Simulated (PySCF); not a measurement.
# SiPd⁻ (quartet): the SCF solver's settings, part 2 of 2

PySCF 2.14.0; each run moves one setting of the base script, with the edits that it forces.

## 5. Smearing width 0.01 hartree

Run 3 changes smearing width: none → 0.01 hartree; step after the SCF: tda → none.

File input.py:

```python
from pyscf import gto, scf

mol = gto.M(
    atom='Si 0 0 0; Pd 0 0 2.4',
    basis='x2c-svpall',
    charge=-1,
    spin=3,
    verbose=4,
)
mf = scf.UHF(mol)
mf = mf.sfx2c1e()
mf = scf.addons.smearing_(mf, sigma=0.01, method='fermi')
mf.kernel()
mf.dip_moment()
print('orbital energies (hartree):', [e[max(0, n-3):n+3].round(4) for e, n in zip(mf.mo_energy, mol.nelec)])
```

On the command line:

```
$ python input.py
```

Output:

```text
PySCF version 2.14.0

[INPUT] verbose = 4
[INPUT] num. atoms = 2
[INPUT] num. electrons = 61
[INPUT] charge = -1
[INPUT] spin (= nelec alpha-beta = 2S) = 3
[INPUT] symmetry False subgroup None
[INPUT] Mole.unit = angstrom
[INPUT] Symbol           X                Y                Z      unit          X                Y                Z       unit  Magmom
[INPUT]  1 Si     0.000000000000   0.000000000000   0.000000000000 AA    0.000000000000   0.000000000000   0.000000000000 Bohr   0.0
[INPUT]  2 Pd     0.000000000000   0.000000000000   2.400000000000 AA    0.000000000000   0.000000000000   4.535342698956 Bohr   0.0

nuclear repulsion = 141.9958849302
number of shells = 7
number of NR pGTOs = 153
number of NR cGTOs = 71
basis = x2c-svpall
ecp = {}

******** <class 'pyscf.scf.smearing.SmearingsfX2C1eUHF'> ********
method = SmearingsfX2C1eUHF
initial guess = minao
damping factor = 0
level_shift factor = 0
DIIS = <class 'pyscf.scf.diis.CDIIS'>
diis_start_cycle = 1
diis_space = 8
diis_damp = 0
SCF conv_tol = 1e-09
SCF conv_tol_grad = None
SCF max_cycles = 50
direct_scf = True
direct_scf_tol = 1e-13
number electrons alpha = 32  beta = 29

******** <class 'pyscf.x2c.sfx2c1e.SpinFreeX2CHelper'> ********
approx = 1e
xuncontract = 1
Set gradient conv threshold to 3.16228e-05
init E= -5331.56961732001
    sigma = 0.01  Optimized mu = -0.0457873921866  entropy = 4.04080673775
    Total E(T) = -5331.4645293775  Free energy = -5331.50493744488  E0 = -5331.48473341119
cycle= 1 E= -5331.4645293775  delta_E= 0.105  |g|= 0.428  |ddm|= 0.751
    sigma = 0.01  Optimized mu = 0.154730696423  entropy = 2.39744931035
    Total E(T) = -5331.53450609986  Free energy = -5331.55848059297  E0 = -5331.54649334642
cycle= 2 E= -5331.53450609986  delta_E= -0.07  |g|= 0.617  |ddm|= 1.21
    sigma = 0.01  Optimized mu = 0.133741812287  entropy = 2.26294808543
    Total E(T) = -5331.59556636772  Free energy = -5331.61819584858  E0 = -5331.60688110815
cycle= 3 E= -5331.59556636772  delta_E= -0.0611  |g|= 0.0593  |ddm|= 0.577
    sigma = 0.01  Optimized mu = 0.139279186136  entropy = 2.27126962601
    Total E(T) = -5331.59799716997  Free energy = -5331.62070986623  E0 = -5331.6093535181
cycle= 4 E= -5331.59799716997  delta_E= -0.00243  |g|= 0.0551  |ddm|= 0.168
    sigma = 0.01  Optimized mu = 0.152618200364  entropy = 2.32186275698
    Total E(T) = -5331.59858311616  Free energy = -5331.62180174373  E0 = -5331.61019242995
cycle= 5 E= -5331.59858311616  delta_E= -0.000586  |g|= 0.0109  |ddm|= 0.094
    sigma = 0.01  Optimized mu = 0.153167524295  entropy = 2.3264317393
    Total E(T) = -5331.59875310663  Free energy = -5331.62201742402  E0 = -5331.61038526532
cycle= 6 E= -5331.59875310663  delta_E= -0.00017  |g|= 0.00545  |ddm|= 0.0491
    sigma = 0.01  Optimized mu = 0.153291477396  entropy = 2.32564916518
    Total E(T) = -5331.59881808192  Free energy = -5331.62207457358  E0 = -5331.61044632775
cycle= 7 E= -5331.59881808192  delta_E= -6.5e-05  |g|= 0.00254  |ddm|= 0.0217
    sigma = 0.01  Optimized mu = 0.153183520416  entropy = 2.32404323394
    Total E(T) = -5331.59885680671  Free energy = -5331.62209723905  E0 = -5331.61047702288
cycle= 8 E= -5331.59885680671  delta_E= -3.87e-05  |g|= 0.00165  |ddm|= 0.0116
    sigma = 0.01  Optimized mu = 0.153097596756  entropy = 2.32255075058
    Total E(T) = -5331.59887738898  Free energy = -5331.62210289648  E0 = -5331.61049014273
cycle= 9 E= -5331.59887738898  delta_E= -2.06e-05  |g|= 0.000576  |ddm|= 0.00636
    sigma = 0.01  Optimized mu = 0.152855166111  entropy = 2.32111836228
    Total E(T) = -5331.59889246092  Free energy = -5331.62210364455  E0 = -5331.61049805273
cycle= 10 E= -5331.59889246092  delta_E= -1.51e-05  |g|= 0.000177  |ddm|= 0.0034
    sigma = 0.01  Optimized mu = 0.152798352662  entropy = 2.32048190664
    Total E(T) = -5331.59889930172  Free energy = -5331.62210412079  E0 = -5331.61050171125
cycle= 11 E= -5331.59889930172  delta_E= -6.84e-06  |g|= 0.000146  |ddm|= 0.00246
    sigma = 0.01  Optimized mu = 0.152773631392  entropy = 2.32015922034
    Total E(T) = -5331.59890762264  Free energy = -5331.62210921485  E0 = -5331.61050841875
cycle= 12 E= -5331.59890762264  delta_E= -8.32e-06  |g|= 0.000399  |ddm|= 0.00486
    sigma = 0.01  Optimized mu = 0.152766738947  entropy = 2.32027384376
    Total E(T) = -5331.59890118574  Free energy = -5331.62210392417  E0 = -5331.61050255496
cycle= 13 E= -5331.59890118574  delta_E= 6.44e-06  |g|= 7.01e-05  |ddm|= 0.00558
    sigma = 0.01  Optimized mu = 0.152757612626  entropy = 2.32023368066
    Total E(T) = -5331.59890152139  Free energy = -5331.6221038582  E0 = -5331.61050268979
cycle= 14 E= -5331.59890152139  delta_E= -3.36e-07  |g|= 1.45e-05  |ddm|= 0.000753
    sigma = 0.01  Optimized mu = 0.152753956674  entropy = 2.32020636404
    Total E(T) = -5331.59890179486  Free energy = -5331.6221038585  E0 = -5331.61050282668
cycle= 15 E= -5331.59890179486  delta_E= -2.73e-07  |g|= 4.94e-06  |ddm|= 9.27e-05
    sigma = 0.01  Optimized mu = 0.152753473581  entropy = 2.32020244487
    Total E(T) = -5331.59890183407  Free energy = -5331.62210385852  E0 = -5331.6105028463
cycle= 16 E= -5331.59890183407  delta_E= -3.92e-08  |g|= 2e-06  |ddm|= 1.43e-05
    sigma = 0.01  Optimized mu = 0.152753046727  entropy = 2.3201987574
    Total E(T) = -5331.59890187096  Free energy = -5331.62210385854  E0 = -5331.61050286475
cycle= 17 E= -5331.59890187096  delta_E= -3.69e-08  |g|= 6.27e-07  |ddm|= 1.51e-05
    sigma = 0.01  Optimized mu = 0.152752937635  entropy = 2.32019799035
    Total E(T) = -5331.59890187863  Free energy = -5331.62210385853  E0 = -5331.61050286858
cycle= 18 E= -5331.59890187863  delta_E= -7.67e-09  |g|= 1.56e-07  |ddm|= 2.34e-06
    sigma = 0.01  Optimized mu = 0.152752969349  entropy = 2.32019821268
    Total E(T) = -5331.59890187641  Free energy = -5331.62210385854  E0 = -5331.61050286747
cycle= 19 E= -5331.59890187641  delta_E= 2.22e-09  |g|= 3.25e-08  |ddm|= 5.72e-07
    sigma = 0.01  Optimized mu = 0.152752961037  entropy = 2.32019815487
    Total E(T) = -5331.59890187699  Free energy = -5331.62210385853  E0 = -5331.61050286776
cycle= 20 E= -5331.59890187699  delta_E= -5.75e-10  |g|= 1.97e-08  |ddm|= 1.96e-07
    sigma = 0.01  Optimized mu = 0.15275295855  entropy = 2.3201981396
    Total E(T) = -5331.59890187714  Free energy = -5331.62210385853  E0 = -5331.61050286783
Extra cycle  E= -5331.59890187714  delta_E= -1.52e-10  |g|= 2.72e-08  |ddm|= 2.39e-07
converged SCF energy = -5331.59890187714  <S^2> = -2.8421709e-14  2S+1 = 1
Dipole moment(X, Y, Z, Debye): -0.00000, -0.00000, -4.88844
orbital energies (hartree): [array([-0.0278,  0.1639,  0.1639,  0.2018,  0.3593,  0.3593]), array([-0.1571, -0.1521, -0.1521, -0.0278,  0.1639,  0.1639])]
```

It took 4 s on 1 thread, shared host.

Outcome: E(SCF) = -5331.598902 Eh, ⟨S²⟩ = 0.000.

Smearing with one chemical potential does not keep the typed spin. The energy is that at the smeared occupations, without the entropy term. Smearing with one chemical potential need not keep the typed spin, and ⟨S²⟩ has no meaning at fractional occupations. Both spins end with the same levels: the smearing has lost the typed open shell.

## 6. Side by side

The summary covers parts 1 to 2.

| run | E(SCF) (hartree) | from base (eV) | cycles | gap, α spin (eV) | after the SCF |
| --- | --- | --- | --- | --- | --- |
| base | -5331.738618 | 0 | 17 | 6.76 | lowest root found 1.71 eV |
| damping 0.5 | -5331.738618 | 0.0000 | 21 | 6.76 | lowest root found 1.71 eV |
| initial guess hcore | -5331.738618 | 0.0000 | 31 | 6.76 | lowest root found 1.71 eV |
| smearing width 0.01 hartree | -5331.598902 | not comparable | 20 | n/a | n/a |

Wall time on 1 thread, shared host, start-up included: base 21 s; damping 0.5 20 s; initial guess hcore 20 s; smearing width 0.01 hartree 4 s.

Distance from each run's final energy (log10 hartree) by cycle:

| run | cycle 1 | cycle 2 | cycle 3 | cycle 5 | cycle 8 | cycle 12 |
| --- | --- | --- | --- | --- | --- | --- |
| base | -1.4 | -1.5 | -2.4 | -2.9 | -4.4 | -7.0 |
| damping 0.5 | -1.4 | -2.0 | -2.3 | -2.5 | -2.9 | -4.8 |
| initial guess hcore | 2.7 | 2.3 | 2.0 | 1.6 | 1.6 | 2.0 |
| smearing width 0.01 hartree | -0.9 | -1.2 | -2.5 | -3.5 | -4.3 | -5.2 |

What this shows: With damping 0.5 or initial guess hcore the SCF ends at the base energy. The base needs 17 cycles and the run with initial guess hcore needs 31.
